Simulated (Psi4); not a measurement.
**wB97X-3c/vDZP (density fitting, core potential) run of InH3 (SMILES [H][In]([H])[H])**

What is the vertical singlet–triplet gap of InH3 at wB97X-3c/vDZP (density fitting, core potential)? The job is set up through a Python script.

Program for the calculation: Psi4 1.11.

5 further runs of the same task are left out: 5 set aside as unsound or not needed.

### Step 1. Starting point

InH3 has 4 atoms, charge 0, and is taken as a singlet. As SMILES, `[H][In]([H])[H]`. The shape comes from GFN2-xTB, which is rough for such elements, and wasn't checked as a minimum.

Bond lengths: In1–H2 1.719 Å, In1–H3 1.719 Å, In1–H4 1.718 Å. Angles: H2–In1–H3 120.0°, H2–In1–H4 120.1°, H3–In1–H4 119.9°.

### Step 2. Energy and forces at wB97X-3c/vDZP (density fitting, core potential)

calc.py reads:

```python
import psi4

psi4.set_memory('1600 MB')
psi4.set_num_threads(1)
psi4.set_output_file('psi4.out', False)

molecule = psi4.geometry("""
0 1
In     0.000640    -0.000740    -0.000540
H      1.718930    -0.027790     0.013510
H     -0.834510     1.501400    -0.017780
H     -0.885060    -1.472880     0.004810
""")

e_tot = psi4.gradient("WB97X-3C", molecule=molecule)
print('gradient / Eh bohr^-1')
print(e_tot.np.round(6))
```

On the command line:

```
$ python calc.py
```

psi4.out:

```text
[...]
    !!!  WARNING: ECP capability is in beta. Please check occupations closely.  !!!
[...]
  Running in c1 symmetry.
[...]
  Nuclear repulsion =    3.304790648080377
[...]
  Multiplicity = 1
[...]
  Nalpha       = 3
  Nbeta        = 3
[...]
    Number of basis functions: 28
[...]
   @DF-RKS iter   1:    -3.65466678300412   -4.35574e-01   3.60828e-03 DIIS/ADIIS
[...]
   @DF-RKS iter   8:    -3.66460750316212   -1.17950e-12   5.08055e-09 DIIS
[...]
    Orbital Energies [Eh]
    ---------------------
    Doubly Occupied:
       1A     -0.544460     2A     -0.396245     3A     -0.395974
    Virtual:
       4A     -0.006266     5A      0.089316     6A      0.107111
       7A      0.107395     8A      0.176139     9A      0.228716
      10A      0.228753    11A      0.264738    12A      0.264968
      13A      0.347846    14A      0.380370    15A      0.380920
      16A      0.491765    17A      0.762039    18A      0.762271
      19A      0.925193    20A      1.121790    21A      1.151399
      22A      1.152154    23A      1.374590    24A      1.387682
      25A      1.389147    26A      1.872108    27A      1.874645
[...]
  @DF-RKS Final Energy:    -3.66460750316212
   => Energetics <=
    Nuclear Repulsion Energy =              3.3047906480803766
    One-Electron Energy =                 -10.8537324103481190
    Two-Electron Energy =                   4.6559046414634357
    DFT Exchange-Correlation Energy =      -0.7698497450179476
    Empirical Dispersion Energy =          -0.0017206373398674
    VV10 Nonlocal Energy =                  0.0000000000000000
    Total Energy =                         -3.6646075031621215
[...]
 Multipole Moments:
 ------------------------------------------------------------------------------------
     Multipole            Electronic (a.u.)      Nuclear  (a.u.)        Total (a.u.)
 ------------------------------------------------------------------------------------
 L = 1.  Multiply by 2.5417464519 to convert [e a0] to [Debye]
 Dipole X            :          0.0063924           -0.0045896            0.0018027
 Dipole Y            :         -0.0076542            0.0052888           -0.0023653
 Dipole Z            :         -0.0051759            0.0038725           -0.0013034
 Magnitude           :                                                    0.0032471
[...]
  -Total Gradient:
     Atom            X                  Y                   Z
    ------   -----------------  -----------------  -----------------
       1        0.000016667636    -0.000200066991    -0.000062468707
       2       -0.000971098098     0.000060714900     0.000013594974
       3        0.000441891377    -0.000859584476     0.000031479061
       4        0.000514959064     0.001004723550     0.000017373224
[...]
```

The script printed:

```text
gradient / Eh bohr^-1
[[ 1.700e-05 -2.000e-04 -6.200e-05]
 [-9.710e-04  6.100e-05  1.400e-05]
 [ 4.420e-04 -8.600e-04  3.100e-05]
 [ 5.150e-04  1.005e-03  1.700e-05]]
```

Run time: 3.6 s. Hardware: 1 thread of Intel Xeon 6975P-C (Granite Rapids), shared host; peak memory 0.29 GiB.

### Step 3. The triplet, same level

h3in.xyz reads:

```xyz
4
H3In
In     0.000640    -0.000740    -0.000540
H      1.718930    -0.027790     0.013510
H     -0.834510     1.501400    -0.017780
H     -0.885060    -1.472880     0.004810
```

job.py reads:

```python
import psi4

psi4.set_memory(1600000000)
psi4.set_num_threads(1)
psi4.set_output_file('run.log', False)

with open('h3in.xyz') as f:
    atoms = ''.join(f.readlines()[2:])
molecule = psi4.geometry('0 3\n' + atoms + '')

psi4.set_options(dict(reference='uks'))

E, wfn = psi4.gradient('WB97X-3C', molecule=molecule, return_wfn=True)
print('gradient / Eh bohr^-1')
print(E.np.round(6))
print(f'energy = {wfn.energy():.10f} Eh')
for k, v in sorted(psi4.core.scalar_variables().items()):
    print(f'{k:45s} {v:18.10f}')
```

On the command line:

```
$ python job.py
```

run.log:

```text
[...]
    !!!  WARNING: ECP capability is in beta. Please check occupations closely.  !!!
[...]
  Running in c1 symmetry.
[...]
  Nuclear repulsion =    3.304790648080377
[...]
  Multiplicity = 3
[...]
  Nalpha       = 4
  Nbeta        = 2
[...]
    Number of basis functions: 28
[...]
   @DF-UKS iter   1:    -3.44917753021802   -2.30085e-01   4.52466e-03 ADIIS/DIIS
[...]
   @DF-UKS iter  29:    -3.47202916073373    1.00570e-10   5.68601e-09 DIIS
[...]
   @S^2 Observed:                2.026104020E+00
[...]
    Orbital Energies [Eh]
    ---------------------
    Alpha Occupied:
       1A     -0.623654     2A     -0.512815     3A     -0.420284
       4A     -0.210368
    Alpha Virtual:
       5A      0.048199     6A      0.087139     7A      0.089365
       8A      0.140127     9A      0.196863    10A      0.210805
      11A      0.235068    12A      0.247698    13A      0.330290
      14A      0.347567    15A      0.360296    16A      0.434730
      17A      0.666194    18A      0.735434    19A      0.852985
      20A      1.025634    21A      1.058441    22A      1.149658
      23A      1.283101    24A      1.301328    25A      1.357827
[...]
  @DF-UKS Final Energy:    -3.47202916073373
   => Energetics <=
    Nuclear Repulsion Energy =              3.3047906480803766
    One-Electron Energy =                 -10.4900605962353577
    Two-Electron Energy =                   4.4201240398687762
    DFT Exchange-Correlation Energy =      -0.7051626151076611
    Empirical Dispersion Energy =          -0.0017206373398674
    VV10 Nonlocal Energy =                  0.0000000000000000
    Total Energy =                         -3.4720291607337335
[...]
 Multipole Moments:
 ------------------------------------------------------------------------------------
     Multipole            Electronic (a.u.)      Nuclear  (a.u.)        Total (a.u.)
 ------------------------------------------------------------------------------------
 L = 1.  Multiply by 2.5417464519 to convert [e a0] to [Debye]
 Dipole X            :         -0.6518404           -0.0045896           -0.6564300
 Dipole Y            :         -0.1300664            0.0052888           -0.1247775
 Dipole Z            :         -0.0062726            0.0038725           -0.0024001
 Magnitude           :                                                    0.6681883
[...]
  -Total Gradient:
     Atom            X                  Y                   Z
    ------   -----------------  -----------------  -----------------
       1       -0.050168967766    -0.009946490645    -0.000157478790
       2        0.003767472489     0.003231702060    -0.000031457124
       3        0.022775118666    -0.005359879239     0.000161331729
       4        0.023623804795     0.012077860131     0.000027512124
[...]
```

On the terminal:

```text
gradient / Eh bohr^-1
[[-5.0169e-02 -9.9460e-03 -1.5700e-04]
 [ 3.7670e-03  3.2320e-03 -3.1000e-05]
 [ 2.2775e-02 -5.3600e-03  1.6100e-04]
 [ 2.3624e-02  1.2078e-02  2.8000e-05]]
energy = -3.4720291607 Eh
CURRENT ENERGY                                     -3.4720291607
CURRENT REFERENCE ENERGY                           -3.4720291607
DD SOLVATION ENERGY                                 0.0000000000
DFT FUNCTIONAL TOTAL ENERGY                        -3.4703085234
DFT TOTAL ENERGY                                   -3.4720291607
DFT VV10 ENERGY                                     0.0000000000
DFT XC ENERGY                                      -0.7051626151
DISPERSION CORRECTION ENERGY                       -0.0017206373
GRID ELECTRONS ALPHA                                3.9999934176
GRID ELECTRONS BETA                                 1.9999983749
GRID ELECTRONS TOTAL                                5.9999917926
NUCLEAR REPULSION ENERGY                            3.3047906481
ONE-ELECTRON ENERGY                               -10.4900605962
PCM POLARIZATION ENERGY                             0.0000000000
PE ENERGY                                           0.0000000000
SCF ITERATION ENERGY                               -3.4720291607
SCF ITERATIONS                                     29.0000000000
SCF TOTAL ENERGY                                   -3.4720291607
TWO-ELECTRON ENERGY                                 4.4201240399
WB97X3C DISPERSION CORRECTION ENERGY               -0.0017206373
XC GRID RADIAL POINTS                              75.0000000000
XC GRID SPHERICAL POINTS                          302.0000000000
XC GRID TOTAL POINTS                            87557.0000000000
```

It took 6 s on 1 thread of Intel Xeon 6975P-C (Granite Rapids), shared host; peak memory 0.29 GiB.

### Step 4. Outcome

Level: wB97X-3c/vDZP (density fitting, core potential).

```
                                        quantity        value
                           singlet: total energy  -3.66461 Eh
                          singlet: dipole moment       0.01 D
                            singlet: HOMO energy    -10.78 eV
                            singlet: LUMO energy     -0.17 eV
                          singlet: HOMO–LUMO gap     10.60 eV
               singlet: largest force on an atom   0.058 eV/Å
                           triplet: total energy  -3.47203 Eh
                          triplet: dipole moment       1.70 D
     triplet: HOMO energy (highest over α and β)     -5.72 eV
      triplet: LUMO energy (lowest over α and β)     -5.45 eV
                                   triplet: ⟨S²⟩        2.026
               triplet: largest force on an atom   2.630 eV/Å
vertical energy of the triplet above the singlet     5.240 eV
```

In words: At this shape the triplet lies 5.24 eV (121 kcal/mol) above the singlet.
